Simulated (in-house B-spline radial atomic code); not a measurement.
# Mt⁹⁹⁺: RPA and G0W0 on different mean-field starts

Aim: see how far the highest quasi-particle level and the RPA correlation energy of Mt⁹⁹⁺ depend on the orbitals that they are built on.

Program: an in-house B-spline radial atomic code, version 1. Level of theory: RPA, second order, AC-SOSEX and G0W0 (contour deformation) on a scalar-relativistic mean field, all electrons; no spin-orbit coupling, Breit or QED terms, no two-electron picture change. These are calculated values, not measurements, unless marked.

**1. What is computed**

```
element       : meitnerium (Z = 109)
charge        : +99
electrons     : 10
configuration : [He] 2s2 2p6
Hamiltonian   : scalar-relativistic (spin-free one-electron X2C), finite nucleus
starts        : Hartree-Fock, PBE, LDA (VWN5), LC-ωPBE, exchange-only LDA
```

The outer shells:

Mt99+
```
[He] core
2s [↑↓]
2p [↑↓][↑↓][↑↓]
```

**2. Run with the Hartree-Fock start**

Settings of the run:

```ini
Z = 109
electrons = 10.0
configuration = [He] 2s2 2p6
hamiltonian = x2c
method = hf
lmax = 9
rms_radius = 6.019619753085271
spin_polarised = False
box_radius = 1.26
intervals = 57
```

Started as:

```bash
python run_gw.py task.json out
```

task.json lists these runs, among others, and the program works through them in turn.

The program writes no log. Results of the run, from its result record (rounded, main fields):

```text
{
  "status": "converged",
  "energies [hartree]": {
    "mean_field": -27280.38723,
    "exx_total": -27280.38722,
    "exchange": -258.269361,
    "rpa": -1.0492803,
    "rpa_summed": -1.0439032,
    "direct_second_order": -1.0595057,
    "second_order_exchange": 0.39859805,
    "sosex": 0.39585043
  },
  "rpa_by_multipole [hartree]": [-0.413274, -0.381426, -0.126379, -0.0698815, -0.0263893, -0.0125186, -0.00673127, -0.00396254, -0.0024745, -0.00072811, -0.000137264],
  "polarisability [bohr^3: independent particles, RPA]": [6.67118e-06, 6.56125e-06],
  "gap [hartree]": 743.305,
  "levels [hartree]": [
    {"name": "2p", "occ": 1, "e": -1439.302, "sx": -32.13062, "vxc": -32.13062, "sc": 0.08323923, "z": 0.9997278, "qp": -1439.22, "tail": -0.00126293},
    {"name": "2s", "occ": 1, "e": -1733.25, "sx": -41.34208, "vxc": -41.34208, "sc": 0.2559651, "z": 0.9995589, "qp": -1732.995, "tail": -0.001120679},
    {"name": "1s", "occ": 1, "e": -6999.467, "sx": -120.5354, "vxc": -120.5354, "sc": 1.536148, "z": 0.9982009, "qp": -6997.932, "tail": -0.0005390642},
    {"name": "3s", "occ": 0, "e": -695.9974, "sx": -4.269758, "vxc": -4.269758, "sc": -0.05929806, "z": 0.999944, "qp": -696.0569, "tail": -0.000244484}
  ]
}
```

Wall time 0.4 s (1 thread, shared host).

In the record, exx_total is the Hartree-Fock functional on the start's orbitals, rpa_summed the RPA energy up to lmax and rpa the same with the tail beyond it, gap the smallest same-spin excitation energy of the start. For a level, e is the start's value, sx and sc the exchange and correlation self-energies, vxc the start's own term, z the quasi-particle weight, and qp = e + sx − vxc + sc + tail. Deeper levels of weight under 0.85 meet poles of the self-energy and are not shown.

G0W0 moves 2p up by 2.23 eV, to -39163.18 eV.

The largest part of the RPA energy comes from multipole 0 (40 % of the sum).

**3. Run with the PBE start**

Settings: those of step 2 with these lines changed.

```diff
@@ -4,3 +4,3 @@
 hamiltonian = x2c
-method = hf
+method = pbe,pbe
 lmax = 9
```

Main fields:

```text
{
  "status": "converged",
  "energies [hartree]": {
    "mean_field": -27288.52019,
    "exx_total": -27280.3426,
    "exchange": -258.2999802,
    "rpa": -1.0605884,
    "rpa_summed": -1.0552068,
    "direct_second_order": -1.0711177,
    "second_order_exchange": 0.40264414,
    "sosex": 0.3998194
  },
  "rpa_by_multipole [hartree]": [-0.419571, -0.384921, -0.127303, -0.0703231, -0.0264871, -0.012549, -0.00674254, -0.00396732, -0.00247674, -0.000728654, -0.000137349],
  "polarisability [bohr^3: independent particles, RPA]": [6.80041e-06, 6.68666e-06],
  "gap [hartree]": 728.7754,
  "levels [hartree]": [
    {"name": "2p", "occ": 1, "e": -1428.949, "sx": -32.12728, "vxc": -21.7661, "sc": 0.08876297, "z": 0.9997132, "qp": -1439.222, "tail": -0.001263927},
    {"name": "2s", "occ": 1, "e": -1719.172, "sx": -41.3621, "vxc": -27.29066, "sc": 0.2677832, "z": 0.9995269, "qp": -1732.977, "tail": -0.001121006},
    {"name": "1s", "occ": 1, "e": -6957.07, "sx": -120.556, "vxc": -78.22739, "sc": 1.64212, "z": 0.9981866, "qp": -6997.757, "tail": -0.0005400404},
    {"name": "3s", "occ": 0, "e": -700.1733, "sx": -4.349713, "vxc": -8.540873, "sc": -0.0610703, "z": 0.9999411, "qp": -696.0434, "tail": -0.0002480597}
  ]
}
```

It took 0.5 s on 1 thread, shared host.

Highest level 2p: -38883.67 eV in the start, -39163.23 eV after G0W0, weight 1.00.

**4. Run with the LDA (VWN5) start**

Settings: those of step 3 with these lines changed.

```diff
@@ -4,3 +4,3 @@
 hamiltonian = x2c
-method = pbe,pbe
+method = lda,vwn
 lmax = 9
```

Main fields:

```text
{
  "status": "converged",
  "energies [hartree]": {
    "mean_field": -27264.20534,
    "exx_total": -27280.3575,
    "exchange": -258.0869341,
    "rpa": -1.0598598,
    "rpa_summed": -1.0544782,
    "direct_second_order": -1.0703861,
    "second_order_exchange": 0.40224164,
    "sosex": 0.39941963
  },
  "rpa_by_multipole [hartree]": [-0.418963, -0.384823, -0.127292, -0.0703162, -0.0264842, -0.0125475, -0.00674203, -0.00396714, -0.00247671, -0.000728751, -0.000137327],
  "polarisability [bohr^3: independent particles, RPA]": [6.80357e-06, 6.68974e-06],
  "gap [hartree]": 729.282,
  "levels [hartree]": [
    {"name": "2p", "occ": 1, "e": -1428.528, "sx": -32.12191, "vxc": -21.30869, "sc": 0.08889285, "z": 0.9997129, "qp": -1439.254, "tail": -0.001263766},
    {"name": "2s", "occ": 1, "e": -1717.644, "sx": -41.31852, "vxc": -25.68516, "sc": 0.2678485, "z": 0.9995263, "qp": -1733.01, "tail": -0.001120576},
    {"name": "1s", "occ": 1, "e": -6950.609, "sx": -120.4027, "vxc": -71.45866, "sc": 1.650869, "z": 0.9981747, "qp": -6997.903, "tail": -0.0005407175},
    {"name": "3s", "occ": 0, "e": -699.246, "sx": -4.349715, "vxc": -7.601064, "sc": -0.06103609, "z": 0.9999411, "qp": -696.056, "tail": -0.0002481471}
  ]
}
```

It took 0.4 s on 1 thread, shared host.

The 2p level moves from -38872.23 to -39164.09 eV (weight 1.00).

**5. Run with the LC-ωPBE start**

Settings: those of step 4 with these lines changed.

```diff
@@ -4,3 +4,3 @@
 hamiltonian = x2c
-method = lda,vwn
+method = lc_wpbe
 lmax = 9
```

Main fields:

```text
{
  "status": "converged",
  "energies [hartree]": {
    "mean_field": -27289.07853,
    "exx_total": -27280.34209,
    "exchange": -258.3048414,
    "rpa": -1.0604357,
    "rpa_summed": -1.0550543,
    "direct_second_order": -1.07096,
    "second_order_exchange": 0.40259788,
    "sosex": 0.39977425
  },
  "rpa_by_multipole [hartree]": [-0.419515, -0.384857, -0.127285, -0.0703126, -0.0264847, -0.0125481, -0.00674216, -0.00396712, -0.00247662, -0.00072862, -0.000137343],
  "polarisability [bohr^3: independent particles, RPA]": [6.79785e-06, 6.6842e-06],
  "gap [hartree]": 729.1664,
  "levels [hartree]": [
    {"name": "2p", "occ": 1, "e": -1429.13, "sx": -32.12662, "vxc": -21.94692, "sc": 0.08865675, "z": 0.9997135, "qp": -1439.223, "tail": -0.001263865},
    {"name": "2s", "occ": 1, "e": -1719.408, "sx": -41.36267, "vxc": -27.52737, "sc": 0.26755, "z": 0.9995276, "qp": -1732.977, "tail": -0.001120976},
    {"name": "1s", "occ": 1, "e": -6957.62, "sx": -120.5623, "vxc": -78.78568, "sc": 1.640571, "z": 0.9981873, "qp": -6997.757, "tail": -0.0005399921},
    {"name": "3s", "occ": 0, "e": -699.964, "sx": -4.350111, "vxc": -8.332178, "sc": -0.06105168, "z": 0.9999411, "qp": -696.0433, "tail": -0.0002480871}
  ]
}
```

It took 0.4 s on 1 thread, shared host.

G0W0 moves 2p down by 275 eV, to -39163.25 eV.

**6. Run with the exchange-only LDA start**

Settings: those of step 5 with these lines changed.

```diff
@@ -4,3 +4,3 @@
 hamiltonian = x2c
-method = lc_wpbe
+method = lda,
 lmax = 9
```

Main fields:

```text
{
  "status": "converged",
  "energies [hartree]": {
    "mean_field": -27262.58446,
    "exx_total": -27280.35731,
    "exchange": -258.0843934,
    "rpa": -1.0598578,
    "rpa_summed": -1.0544763,
    "direct_second_order": -1.0703843,
    "second_order_exchange": 0.4022409,
    "sosex": 0.39941885
  },
  "rpa_by_multipole [hartree]": [-0.418965, -0.384821, -0.127291, -0.0703155, -0.0264839, -0.0125474, -0.00674196, -0.0039671, -0.00247668, -0.000728743, -0.000137325],
  "polarisability [bohr^3: independent particles, RPA]": [6.80408e-06, 6.69024e-06],
  "gap [hartree]": 729.2304,
  "levels [hartree]": [
    {"name": "2p", "occ": 1, "e": -1428.365, "sx": -32.12143, "vxc": -21.14375, "sc": 0.08894456, "z": 0.9997128, "qp": -1439.255, "tail": -0.001263745},
    {"name": "2s", "occ": 1, "e": -1717.479, "sx": -41.318, "vxc": -25.51879, "sc": 0.2679345, "z": 0.9995261, "qp": -1733.011, "tail": -0.00112056},
    {"name": "1s", "occ": 1, "e": -6950.411, "sx": -120.4021, "vxc": -71.25766, "sc": 1.651268, "z": 0.9981746, "qp": -6997.905, "tail": -0.0005407112},
    {"name": "3s", "occ": 0, "e": -699.1342, "sx": -4.349248, "vxc": -7.488099, "sc": -0.06102324, "z": 0.9999411, "qp": -696.0566, "tail": -0.0002481223}
  ]
}
```

Wall time 0.4 s (1 thread, shared host).

G0W0 moves 2p down by 296 eV, to -39164.11 eV.

**7. All runs in one table**

| start | level | mean field (eV) | G0W0 (eV) | weight | RPA (hartree) | RPA+SOSEX (hartree) | α, direct RPA (bohr³) | time | miss (eV) |
| --- | --- | --- | --- | --- | --- | --- | --- | --- | --- |
| Hartree-Fock | 2p | -39165.41 | -39163.18 | 1.000 | -1.04928 | -0.65343 | 6.561e-06 | 0.4 s | +2463 |
| PBE | 2p | -38883.67 | -39163.23 | 1.000 | -1.06059 | -0.66077 | 6.687e-06 | 0.5 s | +2463 |
| LDA (VWN5) | 2p | -38872.23 | -39164.09 | 1.000 | -1.05986 | -0.66044 | 6.690e-06 | 0.4 s | +2464 |
| LC-ωPBE | 2p | -38888.62 | -39163.25 | 1.000 | -1.06044 | -0.66066 | 6.684e-06 | 0.4 s | +2463 |
| exchange-only LDA | 2p | -38867.78 | -39164.11 | 1.000 | -1.05986 | -0.66044 | 6.690e-06 | 0.4 s | +2464 |

The miss is the G0W0 removal energy (the level with its sign changed) less the tabulated theoretical ionisation energy, 36700 ± 500 eV. Times are single runs on a shared host.

**8. What came out**

| quantity | value |
| --- | --- |
| highest level, mean field (range over the runs) | -39165.41 to -38867.78 eV |
| highest level, G0W0 (range over the runs) | -39164.11 to -39163.18 eV |
| RPA correlation energy | -1.061 to -1.049 hartree |
| RPA+SOSEX | -0.6608 to -0.6534 hartree |
| tabulated theoretical ionisation energy (2p shell) | 36700 ± 500 eV (NIST Atomic Spectra Database, ionization energies) |
| G0W0 removal energy less that value | +2463 to +2464 eV |

In words: The starts spread the highest level over 298 eV; after G0W0 0.93 eV remain, 0.31 % of that. On the semilocal starts the correction is downwards, 280 to 296 eV, since their self-interaction lifts occupied levels. The RPA energy is largest in size on PBE and smallest on Hartree-Fock, 1.1 % apart; over the runs it loosely follows the gap of the start, as smaller excitation energies give more correlation. All runs miss the tabulated theoretical ionisation energy, 36700 ± 500 eV, by about +2463 eV (+6.7 %), far more than they differ among themselves. Without spin-orbit coupling the level is the average over j, while the tabulated threshold takes the electron from j = 3/2, which is bound less; that pushes the computed values up by a part of the shell's splitting. Read as a removal energy, the bare PBE level is off by +2184 eV (+6.0 %) and the nearest bare level, exchange-only LDA's, by +2168 eV. Spin-orbit coupling, which splits the 2p shell strongly in so heavy an element, is left out.
